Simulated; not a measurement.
# H6NSbSi: the cost of one run

All numbers are computed with the Python package of the program. Level of theory: PBE/def2-SVP.

## (1) Starting point

Bond lengths: Si1–N2 1.728 Å, N2–Sb3 2.089 Å, Si1–H4 1.416 Å, Si1–H5 1.514 Å, Si1–H6 1.515 Å, N2–H7 1.050 Å, Sb3–H8 1.698 Å, Sb3–H9 1.775 Å. Angles: Si1–N2–Sb3 107.4°, Si1–N2–H7 107.8°, Sb3–N2–H7 107.0°, N2–Si1–H4 111.5°, N2–Si1–H5 110.8°, N2–Si1–H6 111.4°, H4–Si1–H5 107.1°, H4–Si1–H6 110.5°, H5–Si1–H6 105.4°, N2–Sb3–H8 93.5°, N2–Sb3–H9 94.4°, H8–Sb3–H9 96.0°.

No structure file is read: the coordinates are typed or built in the script.

## (2) The script

Input file tae_h6nsbsi.py:

```python
# -*- coding: utf-8 -*-
"""Energy to split H6NSbSi into its atoms."""

from collections import Counter

import dft

BASIS = "def2-SVP"
FUNCTIONAL = "pbe"


def energy_of(molecule, charge=0, unpaired=0):
    calc = (
        molecule.calculation()
        .basis(gaussian=BASIS)
        .functional(FUNCTIONAL)
        .scf(lower_state_search="standard")
    )
    if charge:
        calc = calc.charge(charge)
    if unpaired:
        calc = calc.spin("collinear", total=unpaired)
    return calc.run(threads=1).report["free_energy_ev"]


def main():
    geometry = (
        dft.Crystal.molecule()
        .atom("Si", [-0.438, 0.654, -0.7017])
        .atom("N", [1.1519, 0.1808, -0.2162])
        .atom("Sb", [0.9523, -1.0717, 1.4434])
        .atom("H", [-1.2293, -0.4677, -1.0473])
        .atom("H", [-0.3831, 1.5511, -1.9199])
        .atom("H", [-1.1222, 1.474, 0.3723])
        .atom("H", [1.5645, -0.3969, -0.9893])
        .atom("H", [-0.2754, -1.9999, 0.7265])
        .atom("H", [-0.1323, 0.03, 2.3151])
    )

    # unpaired electrons of the ground-state atoms
    unpaired = {"Si": 2, "N": 3, "Sb": 3, "H": 1}
    counts = Counter(site.symbol for site in geometry.cartesian_sites)
    atom_energy = {s: energy_of(dft.Crystal.molecule().atom(s, (0, 0, 0)), 0, unpaired[s]) for s in counts}
    whole = energy_of(geometry, 0, 0)
    for s, e in atom_energy.items():
        print(f"{s:2s} x{counts[s]}  {e:14.5f} eV")
    print(f"H6NSbSi: {whole:.5f} eV")
    split = sum(counts[s] * e for s, e in atom_energy.items()) - whole
    print(f"atomisation energy (no zero-point term): {96.485332 * split:.1f} kJ/mol, {split / sum(counts.values()):.3f} eV an atom")


if __name__ == "__main__":
    main()
```

## (3) What the engine is handed

The engine receives this input (first run):

```yaml
crystal:
  periodic: [false, false, false]
  atoms:
    - { symbol: Si, position_ang: [0.0, 0.0, 0.0] }
basis:
  gaussian:
    orbitals: def2-SVP
hamiltonian:
  xc: pbe
magnetization:
  spin_polarized: true
  initial_magnetization: 2.0
scf:
  lower_state_search: standard
```

## (4) Launch

On the command line:

```bash
$ python tae_h6nsbsi.py
```

Q: Estimate wall time and peak memory on 1 thread of Arm Neoverse V1, shared host.

About 3.6 s, with a peak of 0.18 GiB.
